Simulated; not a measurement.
# Cd3Ag: a trial structure relaxed, part 2 of 2

Where does Cd3Ag go from the start given, BiF3 (D0_3) type (Fm-3m, No. 225)?

DFT r2SCAN, scalar-relativistic, plane waves, PAW. Earlier steps stand in the parts before.

## (4) The relaxation

The input, input.yaml:

```yaml
crystal:
  lattice:
    - [0.0, 3.4103503746, 3.4103503746]
    - [3.4103503746, 0.0, 3.4103503746]
    - [3.4103503746, 3.4103503746, 0.0]
  atoms:
    - { symbol: Cd, position: [0.5, 0.5, 0.5] }
    - { symbol: Cd, position: [0.25, 0.25, 0.25] }
    - { symbol: Cd, position: [0.75, 0.75, 0.75] }
    - { symbol: Ag, position: [0.0, 0.0, 0.0] }
basis:
  ecutwfc: 500
kpoints:
  mp_grid: { grid: [12, 12, 12] }
hamiltonian:
  xc: r2scan
scf:
  occupations: { method: gaussian, width: 0.1 }
output:
  forces: true
  stress: true
  eigenvalues: true
relax:
  adjacent_minimum: "off"
  f_tol: 0.01
  max_steps: 80
  cell: { stress_tol: 0.05 }
```

Started as:

```bash
> dft run input.yaml --threads 1 --pin off --max-ram 2560MiB --backend cpu --events-out ev --progress --plain --runs-dir out
```

The program printed:

```text
Warning: RAYON_NUM_THREADS=1 ignored (pool sized by the plan → 1); use --threads N
Engine: dft, aarch64-unknown-linux-gnu
Pseudopotentials: kind: paw
Pseudopotential: Cd, paw, valence charge 20, recommended cutoff 500 eV (meta_gga), Cd.paw
Pseudopotential: Ag, paw, valence charge 19, recommended cutoff 500 eV (meta_gga), Ag.paw
Functional definition: r2SCAN
  parameter k0 = 0.174
  parameter k1 = 0.065
  parameter a1 = 4.9479
  exchange = r2scan_x(k0 = k0, k1 = k1, a1 = a1)
  correlation = r2scan_c
Crystal: 4 atoms, lattice volume = 79.328 Å³
Basis set: ecut = 500 eV, 1989 PW (Γ), exchange–correlation on 144×144×144 points (64 copies of the dense FFT grid, shifted against one another)
Bands: 48, of which v1, the nominal top of the filled ones, is band 40 counted from 1 (39 counted from 0)
Symmetry: 48 space group operations
Space group: Fm-3m (ITA 225), of the structure as read, at distance tolerance 4.3e-5 Å
k-points: 72 of 1728
Non-local potential: Cd, projectors of the file, l = 0: 3, l = 1: 2, l = 2: 2, l = 3: 1
Non-local potential: Ag, projectors of the file, l = 0: 3, l = 1: 2, l = 2: 2, l = 3: 1
PAW form: soft (Blöchl's): semilocal exchange-correlation on the pseudo side does not see the compensation charge
PAW frozen core: Cd, regenerated for the run's functional (the file was generated under x = pbe(κ = 0.804, μ = 0.2195149727645171), c = pbe(β = 0.06672455060314922))
PAW frozen core: Ag, regenerated for the run's functional (the file was generated under x = pbe(κ = 0.804, μ = 0.2195149727645171), c = pbe(β = 0.06672455060314922))
PAW one-centre angular grid: Cd, 590 points (default); XC on 160 Gauss nodes
PAW one-centre angular grid: Ag, 590 points (default); XC on 160 Gauss nodes
Initial density: superposition of atomic densities (neutral atoms: chi_scale 0, normalization atom), corrected by the library's trained network
Initial wavefunctions: pseudopotential atomic-orbital guess
Functional: x = r2scan, c = r2scan; τ floored in thin density (d = 2e-4 eV/Å³)
SCF iter   1: F=—  HF=-32408.456618 eV  |F-HF|=—  |Δ(HF+E_count)|=         —  Δρ=7.59e-3  dr2=3.66e-2  dr2_τ=2.33e-2  ethr=1.77e-3  ⟨swp⟩=6.4  Hψ=11787  notcnv=0  defer=32
preconditioner: auto → Kerker (q_TF=auto, 2.726 Å⁻¹)  [metal: Δε(μ)=0.058 eV  Ē_g=13.572 eV  σ=0.100 eV  W_gap=0.31  n_scr=26 (ndim 8)  ℏωp=28.6 eV  f_vac=0.000  D(μ)=0.84/eV (n_scr^D=0)]
SCF iter   2: F=—  HF=-32408.454741 eV  |F-HF|=—  |Δ(HF+E_count)|=   1.88e-3  Δρ=4.14e-3  dr2=8.48e-3  dr2_τ=1.19e-3  ethr=4.63e-5  ⟨swp⟩=2.0  Hψ=4456  notcnv=0  defer=52
SCF iter   3: F=—  HF=-32408.453523 eV  |F-HF|=—  |Δ(HF+E_count)|=   1.22e-3  Δρ=1.09e-3  dr2=7.98e-4  dr2_τ=5.57e-5  ethr=1.07e-5  ⟨swp⟩=2.0  Hψ=4560  notcnv=0  defer=52
SCF iter   4: F=—  HF=-32408.453494 eV  |F-HF|=—  |Δ(HF+E_count)|=   2.88e-5  Δρ=2.88e-4  dr2=4.88e-5  dr2_τ=6.05e-6  ethr=1.01e-6  ⟨swp⟩=2.0  Hψ=3913  notcnv=0  defer=52
SCF iter   5: F=—  HF=-32408.453536 eV  |F-HF|=—  |Δ(HF+E_count)|=   4.24e-5  Δρ=8.89e-5  dr2=5.95e-6  dr2_τ=2.59e-7  ethr=6.18e-8  ⟨swp⟩=2.0  Hψ=5884  notcnv=0  defer=52
SCF iter   6: F=—  HF=-32408.453540 eV  |F-HF|=—  |Δ(HF+E_count)|=   3.83e-6  Δρ=3.08e-5  dr2=8.05e-7  dr2_τ=3.86e-8  ethr=7.54e-9  ⟨swp⟩=2.0  Hψ=6100  notcnv=0  defer=52
SCF iter   7: F=-32408.453540 eV  HF=-32408.453540 eV  |F-HF|=6.07e-9  |Δ(HF+E_count)|=   2.81e-7  Δρ=9.50e-6  dr2=6.73e-8  dr2_τ=3.49e-9  ethr=1.27e-10  ⟨swp⟩=7.6  Hψ=16326  notcnv=0
SCF 1 converged in 7 iterations: F = -32408.453540 eV  dr2 = 6.73e-8
relax step   1: F+E_penalty+E_count = -32408.45354040 eV  Δ(F+E_penalty+E_count) = +0.000e0 eV  max|allowed force component| = 7.517e-18 eV/Å  Δτ_max = 0.0000 Å  P = -0.114 GPa  Ω = 79.328 Å³  (7 SCF iters, dr2 threshold 1.00e-7 eV, accepted)
Crystal: 4 atoms, lattice volume = 79.116 Å³
Initial density: handed on by an earlier stage of this run
Initial wavefunctions: those handed on with the density
iter 1 solved again at ethr=8.75e-8 eV; its pass at ethr=3.10e-3 eV (dr2=6.92e-5 eV) is discarded
SCF iter   1: F=—  HF=-32408.452750 eV  |F-HF|=—  |Δ(HF+E_count)|=         —  Δρ=3.42e-4  dr2=1.02e-4  dr2_τ=6.94e-4  ethr=8.75e-8  ⟨swp⟩=2.0  Hψ=13936  notcnv=0
preconditioner: auto → Kerker (q_TF=auto, 2.728 Å⁻¹)  [metal: Δε(μ)=0.059 eV  Ē_g=13.518 eV  σ=0.100 eV  W_gap=0.32  n_scr=26 (ndim 8)  ℏωp=28.6 eV  f_vac=0.000  D(μ)=0.82/eV (n_scr^D=0)]
SCF iter   2: F=—  HF=-32408.453727 eV  |F-HF|=—  |Δ(HF+E_count)|=   9.77e-4  Δρ=9.51e-5  dr2=3.44e-6  dr2_τ=1.19e-6  ethr=8.75e-8  ⟨swp⟩=2.0  Hψ=6208  notcnv=0
SCF iter   3: F=—  HF=-32408.453712 eV  |F-HF|=—  |Δ(HF+E_count)|=   1.46e-5  Δρ=5.17e-5  dr2=1.49e-6  dr2_τ=1.23e-7  ethr=4.36e-9  ⟨swp⟩=2.0  Hψ=5880  notcnv=0
SCF iter   4: F=—  HF=-32408.453713 eV  |F-HF|=—  |Δ(HF+E_count)|=   1.21e-6  Δρ=1.28e-5  dr2=1.63e-7  dr2_τ=3.22e-9  ethr=1.89e-9  ⟨swp⟩=2.0  Hψ=6073  notcnv=0
SCF iter   5: F=-32408.453713 eV  HF=-32408.453713 eV  |F-HF|=1.93e-10  |Δ(HF+E_count)|=   4.61e-8  Δρ=3.95e-6  dr2=1.08e-8  dr2_τ=9.58e-10  ethr=4.14e-11  ⟨swp⟩=4.9  Hψ=12480  notcnv=0
SCF 2 converged in 5 iterations: F = -32408.453713 eV  dr2 = 1.08e-8
relax step   2: F+E_penalty+E_count = -32408.45371328 eV  Δ(F+E_penalty+E_count) = -1.729e-4 eV  max|allowed force component| = 9.107e-18 eV/Å  Δτ_max = 0.0000 Å  P = +0.081 GPa  Ω = 79.116 Å³  energy of the carried Pulay correction = +1.504e-4 eV  (5 SCF iters, dr2 threshold 3.27e-8 eV, accepted)
Crystal: 4 atoms, lattice volume = 79.204 Å³
iter 1 solved again at ethr=1.40e-8 eV; its pass at ethr=3.10e-3 eV (dr2=1.11e-5 eV) is discarded
SCF iter   1: F=—  HF=-32408.453508 eV  |F-HF|=—  |Δ(HF+E_count)|=         —  Δρ=1.38e-4  dr2=1.64e-5  dr2_τ=1.19e-4  ethr=1.40e-8  ⟨swp⟩=2.0  Hψ=13955  notcnv=0
preconditioner: auto → Kerker (q_TF=auto, 2.727 Å⁻¹)  [metal: Δε(μ)=0.059 eV  Ē_g=13.513 eV  σ=0.100 eV  W_gap=0.32  n_scr=26 (ndim 8)  ℏωp=28.6 eV  f_vac=0.000  D(μ)=0.83/eV (n_scr^D=0)]
SCF iter   2: F=—  HF=-32408.453673 eV  |F-HF|=—  |Δ(HF+E_count)|=   1.65e-4  Δρ=3.93e-5  dr2=5.61e-7  dr2_τ=2.04e-7  ethr=1.40e-8  ⟨swp⟩=2.0  Hψ=6272  notcnv=0
SCF iter   3: F=—  HF=-32408.453673 eV  |F-HF|=—  |Δ(HF+E_count)|=   2.69e-7  Δρ=2.07e-5  dr2=2.20e-7  dr2_τ=2.05e-8  ethr=7.11e-10  ⟨swp⟩=2.0  Hψ=5995  notcnv=0
SCF iter   4: F=—  HF=-32408.453673 eV  |F-HF|=—  |Δ(HF+E_count)|=   1.70e-7  Δρ=5.37e-6  dr2=2.78e-8  dr2_τ=5.32e-10  ethr=2.79e-10  ⟨swp⟩=2.0  Hψ=6074  notcnv=0
SCF iter   5: F=-32408.453673 eV  HF=-32408.453673 eV  |F-HF|=2.40e-10  |Δ(HF+E_count)|=   4.67e-9  Δρ=1.69e-6  dr2=2.09e-9  dr2_τ=1.71e-10  ethr=2.06e-11  ⟨swp⟩=4.0  Hψ=9940  notcnv=0
SCF 3 converged in 5 iterations: F = -32408.453673 eV  dr2 = 2.09e-9
relax step   3: F+E_penalty+E_count = -32408.45367318 eV  Δ(F+E_penalty+E_count) = +4.010e-5 eV  max|allowed force component| = 1.787e-17 eV/Å  Δτ_max = 0.0000 Å  P = -0.000 GPa  Ω = 79.204 Å³  energy of the carried Pulay correction = +8.820e-5 eV  (5 SCF iters, dr2 threshold 1.63e-8 eV, accepted)
Initial wavefunctions: pseudopotential atomic-orbital guess (no wavefunctions were taken with the density)
iter 1 solved again at ethr=3.78e-9 eV; its pass at ethr=3.10e-3 eV (dr2=2.99e-6 eV) is discarded
SCF iter   1: F=—  HF=-32408.453585 eV  |F-HF|=—  |Δ(HF+E_count)|=         —  Δρ=5.03e-6  dr2=4.66e-9  dr2_τ=2.59e-8  ethr=3.78e-9  ⟨swp⟩=4.0  Hψ=21698  notcnv=0
preconditioner: auto → Kerker (q_TF=auto, 2.727 Å⁻¹)  [metal: Δε(μ)=0.059 eV  Ē_g=13.513 eV  σ=0.100 eV  W_gap=0.32  n_scr=26 (ndim 8)  ℏωp=28.6 eV  f_vac=0.000  D(μ)=0.82/eV (n_scr^D=0)]
SCF iter   2: F=—  HF=-32408.453585 eV  |F-HF|=—  |Δ(HF+E_count)|=   6.18e-9  Δρ=2.56e-6  dr2=1.02e-9  dr2_τ=5.12e-10  ethr=5.90e-12  ⟨swp⟩=2.0  Hψ=6278  notcnv=0
SCF iter   3: F=—  HF=-32408.453585 eV  |F-HF|=—  |Δ(HF+E_count)|=   2.11e-9  Δρ=7.05e-7  dr2=1.85e-10  dr2_τ=4.94e-11  ethr=1.29e-12  ⟨swp⟩=2.0  Hψ=5040  notcnv=0
SCF iter   4: F=-32408.453585 eV  HF=-32408.453585 eV  |F-HF|=3.64e-11  |Δ(HF+E_count)|=  3.35e-10  Δρ=2.04e-7  dr2=2.27e-11  dr2_τ=1.03e-12  ethr=1.00e-12  ⟨swp⟩=5.3  Hψ=11749  notcnv=0
SCF 4 converged in 4 iterations: F = -32408.453585 eV  dr2 = 2.27e-11
relax step   4: F+E_penalty+E_count = -32408.45358459 eV  Δ(F+E_penalty+E_count) = +8.859e-5 eV  max|allowed force component| = 1.495e-17 eV/Å  Δτ_max = 0.0000 Å  P = -0.001 GPa  Ω = 79.204 Å³  stress off target by 9.26e-4 GPa  SCF on the basis re-selected at this cell (its energy is not comparable with the rows above)  (4 SCF iters)
basis re-selected at this cell: Δ(F+E_penalty+E_count) = +8.859e-5 eV, ΔP = -0.001 GPa vs the last step (what re-selecting the basis moved, of the pressure what is left beyond the Pulay correction that the steps carried, after the strain that the cell walked since its last selection, with what the two solves' SCF thresholds leave and, on support functions, any second-order correction that the steps lacked; it is no measure of the basis error at this ecutwfc). This SCF's stress stands 9.26e-4 GPa from its target on what of the cell is left free (relax.cell.stress_tol is 5.00e-2 GPa) and its largest allowed force component is 1.50e-17 eV/Å (relax.f_tol is 1.00e-2 eV/Å): within both
SCF converged after 4 iterations
Free energy (F): -32408.453585 eV
Harris-Foulkes:  -32408.453585 eV  (|F-HF|=3.64e-11)
Internal energy: -32408.449462 eV  (E = F + TS)
E sigma→0 (E₀):  -32408.451523 eV
Entropy (-TS):   -0.004123 eV (-1.031 meV/atom)
Fermi energy:    16.110823 eV
--- Per-component energies (eV) ---
  E_band       = -1476.138192
  E_kinetic    = 2043.724571
  E_local      = -10760.186606  (includes V_loc(G=0)·N_el)
  E_nonlocal   = 179.854338
  E_hartree    = 5047.606417
  E_xc         = -685.391133
  E_vxc        = -1004.482358  (∫ρ·V_xc dr)
  E_paw        = -16235.198115  (= ΣΔE_a)
  E_vpaw       = -2101.986322  (= ΣTr[D̂ρ^β])
  E_aug_tail   = 0.000086  (compensation charges beyond the density's cutoff)
  E_vtau       = 71.725339  (kinetic-family band-sum trace: ∫τ·v_τ [+ j·A + Jᵃ·Aᵃ] dr)
  E_ewald      = -11996.655396
  E_core_change = -2.203623  (= ΣΔE_core)
  E_smearing   = -0.004123  (= −TS)
  E_closure    = -0.000000  (closes the sum)
  Σ components = -32408.453585   (vs F -32408.453585, Δ=0.00e0)
--- Forces (eV/Å), atoms counted from 1 ---
  atom   1  Cd     0.00000000    -0.00000000    -0.00000000
  atom   2  Cd    -0.00000000     0.00000000    -0.00000000
  atom   3  Cd     0.00000000    -0.00000000     0.00000000
  atom   4  Ag     0.00000000     0.00000000    -0.00000000
  max |Σ_I F_I| component: 6.94e-18 eV/Å
--- Stress (GPa, compression-positive) ---
       -0.000926       0.000000       0.000000
        0.000000      -0.000926       0.000000
        0.000000       0.000000      -0.000926
  P = ⅓ Tr σ = -0.0009 GPa (-0.009 kbar)
--- Band table (eV; the first three rows and the last of 72) ---
  k-point 0: bands = ["-90.2951", "-90.2160", "-90.2153", "-79.2730", "-50.4306", "-50.4306", "-50.4306", "-50.3537", "-50.3537", "-50.3537", "-50.3451", "-50.3451", "-50.3451", "-41.8862", "-41.8862", "-41.8862", "5.5810", "5.5810", "5.9540", "5.9540", "5.9540", "6.0551", "6.0551", "6.0551", "6.5549", "6.7715", "6.7715", "6.7975", "6.7975", "6.7975", "6.8487", "6.8487", "10.5651", "10.5651", "10.5651", "10.9149", "10.9149", "17.8872", "18.7699", "18.9664", "18.9664", "18.9664", "19.1858", "19.1858", "19.1858", "20.4755", "20.4755", "20.4755"]
  k-point 1: bands = ["-90.2951", "-90.2159", "-90.2154", "-79.2730", "-50.4307", "-50.4307", "-50.4306", "-50.3536", "-50.3536", "-50.3534", "-50.3455", "-50.3452", "-50.3452", "-41.8862", "-41.8862", "-41.8862", "5.6003", "5.6003", "5.8924", "5.9264", "5.9264", "6.0832", "6.0832", "6.1255", "6.6365", "6.7574", "6.7574", "6.7728", "6.7728", "6.7824", "6.8723", "6.8723", "10.5316", "10.5718", "10.5718", "10.9037", "10.9037", "17.1222", "17.9883", "18.4830", "18.4830", "19.1612", "19.6961", "19.6961", "20.0646", "20.4201", "20.4201", "20.9809"]
  k-point 2: bands = ["-90.2951", "-90.2159", "-90.2155", "-79.2730", "-50.4309", "-50.4309", "-50.4304", "-50.3531", "-50.3531", "-50.3525", "-50.3465", "-50.3454", "-50.3454", "-41.8862", "-41.8862", "-41.8862", "5.6559", "5.6559", "5.8167", "5.8795", "5.8795", "6.1330", "6.1330", "6.2241", "6.6902", "6.6902", "6.7240", "6.7652", "6.7652", "6.8976", "6.9020", "6.9020", "10.4405", "10.5872", "10.5872", "10.8757", "10.8757", "15.5667", "17.7786", "18.0395", "18.0395", "19.5293", "19.6727", "19.6727", "19.9316", "20.8862", "20.8862", "22.8237"]
  k-point 71: bands = ["-90.2949", "-90.2157", "-90.2157", "-79.2730", "-50.4331", "-50.4302", "-50.4302", "-50.3544", "-50.3485", "-50.3482", "-50.3482", "-50.3478", "-50.3478", "-41.8863", "-41.8863", "-41.8862", "5.7294", "5.7294", "5.7974", "5.8118", "5.9406", "6.2053", "6.2053", "6.4201", "6.4371", "6.5423", "6.5423", "6.6351", "6.8365", "6.8365", "7.0732", "10.1346", "10.3653", "10.3653", "10.5884", "10.8554", "12.0298", "12.0298", "12.2737", "12.4058", "19.8569", "19.8569", "19.9963", "20.2480", "25.7092", "26.1819", "26.2032", "26.2032"]
--- Relaxed structure (3 steps of the walk, 3 accepted, 1 SCFs on fresh bases) ---
  F+E_penalty+E_count = -32408.45358459 eV   max|allowed force component| = 1.495e-17 eV/Å   (the final SCF, on the basis selected at the relaxed cell)
  cell:  # Å, volume = 79.2035 Å³
    - [2.1098024823708303e-35, 3.4085640961413723, 3.4085640961413723]
    - [3.4085640961413723, 9.951898501749199e-36, 3.4085640961413723]
    - [3.4085640961413723, 3.4085640961413723, 8.120749177427347e-35]
  atoms:
    - { symbol: Cd, position: [0.5, 0.5, 0.5] }
    - { symbol: Cd, position: [0.25, 0.25, 0.25] }
    - { symbol: Cd, position: [0.7500000000000001, 0.7500000000000001, 0.7500000000000001] }
    - { symbol: Ag, position: [-3.952839953229476e-35, 3.686284067533267e-35, 3.085154587376988e-35] }
```

Run time: 1.7 min. Hardware: 1 thread of Arm Neoverse V2, shared host; peak memory 0.72 GiB.

Relaxation path:

```
step  E - E(step 1) (eV/cell)  largest force component (eV/Å)  pressure (GPa)  volume (Å³)
   1                   0.0000                          0.0000           -0.11        79.33
   2                  -0.0002                          0.0000            0.08        79.12
   3                  -0.0001                          0.0000            0.00        79.20
   4                   0.0000                          0.0000            0.00        79.20
```

Step 1 is the start. Step 4 repeats the geometry before it on a plane-wave basis chosen anew for that cell, so its energy need not be comparable with the rows above.

Lengths and angles in the start's conventional setting:

|  | before | after | change |
| --- | --- | --- | --- |
| a (Å) | 6.821 | 6.817 | -0.1 % |
| b (Å) | 6.821 | 6.817 | -0.1 % |
| c (Å) | 6.821 | 6.817 | -0.1 % |
| volume (Å³/atom) | 19.83 | 19.80 | -0.2 % |
| shortest distance (Å) | 2.953 | 2.952 | -0.1 % |
| space group (0.01 Å) | Fm-3m | Fm-3m | same |

Forces and stress were held to the start's 48 operations: a distortion of lower symmetry was not tested.

## (5) Changed: chi_scale 0.1

The input, input.yaml:

```yaml
crystal:
  lattice:
    - [0.0, 3.4085640961, 3.4085640961]
    - [3.4085640961, 0.0, 3.4085640961]
    - [3.4085640961, 3.4085640961, 0.0]
  atoms:
    - { symbol: Cd, position: [0.5, 0.5, 0.5] }
    - { symbol: Cd, position: [0.25, 0.25, 0.25] }
    - { symbol: Cd, position: [0.75, 0.75, 0.75] }
    - { symbol: Ag, position: [0.0, 0.0, 0.0] }
basis:
  ecutwfc: 500
kpoints:
  mp_grid: { grid: [12, 12, 12] }
hamiltonian:
  xc: r2scan
scf:
  occupations: { method: gaussian, width: 0.1 }
  initial_density: { chi_scale: 0.1 }
output:
  forces: true
  eigenvalues: true
  stress: true
```

Started as:

```bash
> dft run input.yaml --threads 1 --pin off --max-ram 2560MiB --backend cpu --events-out ev --progress --plain --runs-dir out
```

The program printed (excerpt; [...] marks lines left out):

```text
Warning: RAYON_NUM_THREADS=1 ignored (pool sized by the plan → 1); use --threads N
[...]
[... 4 set-up lines as earlier in the session ...]
[...]
Crystal: 4 atoms, lattice volume = 79.204 Å³
Basis set: ecut = 500 eV, 1989 PW (Γ), exchange–correlation on 144×144×144 points (64 copies of the dense FFT grid, shifted against one another)
Bands: 48, of which v1, the nominal top of the filled ones, is band 40 counted from 1 (39 counted from 0)
[... 2 set-up lines as earlier in the session ...]
k-points: 72 of 1728
[...]
SCF iter   1: F=—  HF=-32409.011628 eV  |F-HF|=—  |Δ(HF+E_count)|=         —  Δρ=5.92e-2  dr2=3.42e0  dr2_τ=9.84e-2  ethr=3.10e-3  ⟨swp⟩=6.3  Hψ=11610  notcnv=0  defer=22
[...]
SCF iter   9: F=-32408.453585 eV  HF=-32408.453585 eV  |F-HF|=1.18e-9  |Δ(HF+E_count)|=   1.57e-7  Δρ=2.30e-6  dr2=3.62e-9  dr2_τ=1.63e-10  ethr=1.27e-10  ⟨swp⟩=9.6  Hψ=15602  notcnv=0
[...]
SCF converged after 9 iterations
Free energy (F): -32408.453585 eV
[...]
E sigma→0 (E₀):  -32408.451523 eV
Entropy (-TS):   -0.004123 eV (-1.031 meV/atom)
Fermi energy:    16.110824 eV
[...]
--- Forces (eV/Å), atoms counted from 1 ---
  atom   1  Cd     0.00000000    -0.00000000    -0.00000000
  atom   2  Cd    -0.00000000    -0.00000000     0.00000000
  atom   3  Cd    -0.00000000     0.00000000     0.00000000
  atom   4  Ag    -0.00000000     0.00000000    -0.00000000
[...]
--- Stress (GPa, compression-positive) ---
       -0.000959       0.000000       0.000000
       -0.000000      -0.000959      -0.000000
        0.000000       0.000000      -0.000959
  P = ⅓ Tr σ = -0.0010 GPa (-0.010 kbar)
--- Band table (eV; the first three rows and the last of 72) ---
[...]
```

Run time: 31 s. Hardware: 1 thread of Arm Neoverse V2, shared host; peak memory 0.69 GiB.

| run | ending | energy change | pressure (GPa) | gap (eV) | force (eV/Å) | cycles | time |
| --- | --- | --- | --- | --- | --- | --- | --- |
| step 4 | converged | 0 | 0.0 | 0.00 | 0.00 | - | 1.7 min |
| variant | converged | 0.0 meV/atom | 0.0 | 0.00 | 0.00 | 9 | 31 s |

With the changed start the energy agrees within 0.5 meV/atom.

## (6) Results

The summary covers parts 1 to 2. Changes of volume or cell count from the first structure of part 1.

Formation energies count from the elements, computed with the same settings in runs not shown here.

| quantity | value |
| --- | --- |
| cell (conventional) | a = 6.817 Å, b = 6.817 Å, c = 6.817 Å, α = 90.00°, β = 90.00°, γ = 90.00° |
| space group | Fm-3m (No. 225) |
| volume | 19.80 Å³/atom |
| gap on the mesh | none (metal) |
| formation energy from the elements | +0.009 eV/atom |

What this shows: The space group stayed Fm-3m, and from the first guess the volume went from 21.54 to 19.80 Å³/atom. Its formation energy is near zero.
